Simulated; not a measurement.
**Ti2Co: a trial structure relaxed**

Where does Ti2Co go from the start given, Cu2Sb type (P4/nmm, No. 129)?

Method: DFT PBE, scalar-relativistic, plane waves, PAW.

## 1. Starting point

It takes space group P4/nmm (No. 129, tetragonal). Conventional cell: a = 3.636 Å, b = 3.636 Å, c = 5.548 Å, α = 90.00°, β = 90.00°, γ = 90.00°. Ti (site symmetry -4m2) has 8 Ti at 2.36 to 2.57 Å and 4 Co at 2.47 Å as nearest neighbours. Ti (site symmetry 4mm) has 4 Ti at 2.36 Å and 5 Co at 2.39 to 2.58 Å as nearest neighbours. Around Co (site symmetry 4mm) lie 9 Ti at 2.39 to 2.58 Å.

Structure file:

```cif
data_structure
_symmetry_space_group_name_H-M 'P 1'
_symmetry_Int_Tables_number 1
_cell_length_a 3.6364
_cell_length_b 3.6364
_cell_length_c 5.5484
_cell_angle_alpha 90.000
_cell_angle_beta 90.000
_cell_angle_gamma 90.000
_cell_volume 73.37
loop_
_atom_site_label
_atom_site_type_symbol
_atom_site_fract_x
_atom_site_fract_y
_atom_site_fract_z
_atom_site_occupancy
Ti1 Ti 0.00000 0.00000 0.00000 1
Ti2 Ti 0.50000 0.50000 0.00000 1
Ti3 Ti 0.00000 0.50000 0.27000 1
Ti4 Ti 0.50000 0.00000 0.73000 1
Co1 Co 0.00000 0.50000 0.70000 1
Co2 Co 0.50000 0.00000 0.30000 1
```

## 2. A first look at the start

The input, input.yaml:

```yaml
crystal:
  lattice:
    - [3.6364014043, 0.0, 0.0]
    - [0.0, 3.6364014043, 0.0]
    - [0.0, 0.0, 5.5484270925]
  atoms:
    - { symbol: Ti, position: [0.0, 0.0, 0.0] }
    - { symbol: Ti, position: [0.5, 0.5, 0.0] }
    - { symbol: Ti, position: [0.0, 0.5, 0.27] }
    - { symbol: Ti, position: [0.5, 0.0, 0.73] }
    - { symbol: Co, position: [0.0, 0.5, 0.7], spin: 3.0 }
    - { symbol: Co, position: [0.5, 0.0, 0.3], spin: 3.0 }
basis:
  ecutwfc: 420
kpoints:
  mp_grid: { grid: [6, 6, 4] }
hamiltonian:
  xc: pbe
scf:
  occupations: { method: gaussian, width: 0.1 }
  lower_state_search: "off"
output:
  forces: true
  stress: true
  eigenvalues: true
  populations: true
magnetization:
  spin_polarized: true
```

Started as:

```bash
$ dft run input.yaml --threads 1 --pin off --max-ram 2560MiB --backend cpu --events-out ev --progress --plain --runs-dir out
```

The program printed (excerpt; [...] marks lines left out):

```text
[...]
SCF converged after 23 iterations
Magnetization: 0.0000 μB (41.0000 up, 41.0000 down)
Absolute magnetization: 0.0000 μB (∫|ρ↑−ρ↓|, with the PAW one-centre terms)
Spin contamination: 0.0000 ħ² per cell (⟨S²⟩ above its minimum at these occupations)
Per-site moments (μB) at R_I (Å): [(1.972070875142617e-6, 0.9717928718539078), (1.9720708749283703e-6, 0.9717928718539078), (8.542319188083359e-7, 0.9717928718539078), (8.542319190194729e-7, 0.9717928718539078), (-2.6008587477795777e-6, 0.9841522555321873), (-2.6008587473469027e-6, [...]
Free energy (F): -20245.153670 eV
[...]
E sigma→0 (E₀):  -20245.131029 eV
Entropy (-TS):   -0.045283 eV (-7.547 meV/atom)
[...]
  atom   4  Ti     0.00000000     0.00000000    -6.52441989
  atom   5  Co     0.00000000     0.00000000    -1.95096445
  atom   6  Co     0.00000000     0.00000000     1.95096445
[...]
--- Stress (GPa, compression-positive) ---
       48.497971       0.000000       0.000000
        0.000000      48.497971       0.000000
        0.000000       0.000000      47.493358
  P = ⅓ Tr σ = 48.1631 GPa (481.631 kbar)
--- Band table (eV; the first three rows and the last of 60) ---
[...]
--- Löwdin populations: 6 sites ---
  site symbol       q [e]    m [muB]
     0     Ti     12.0303     0.0000
     1     Ti     12.0303     0.0000
     2     Ti     11.9298     0.0000
     3     Ti     11.9298     0.0000
     4     Co     16.7504    -0.0000
     5     Co     16.7504    -0.0000
  spilling = 0.007062 (of n_electrons = 82.000000)
```

Wall time 46 s (1 thread of Arm Neoverse V1, shared host); peak memory 0.46 GiB.

By site:

```csv
atom,Löwdin electrons
Ti1,12.03
Ti2,12.03
Ti3,11.93
Ti4,11.93
Co5,16.75
Co6,16.75
```

The Löwdin counts miss 0.58 of the 82 electrons, which the atomic orbitals do not span, so they are no charges.

Read-out: pressure 48.2 GPa, largest force 6.52 eV/Å, gap on this mesh none (metal). Stress or forces are large, so a loose relaxation on a coarse mesh comes first.

(Continued in part 2 of 3.)
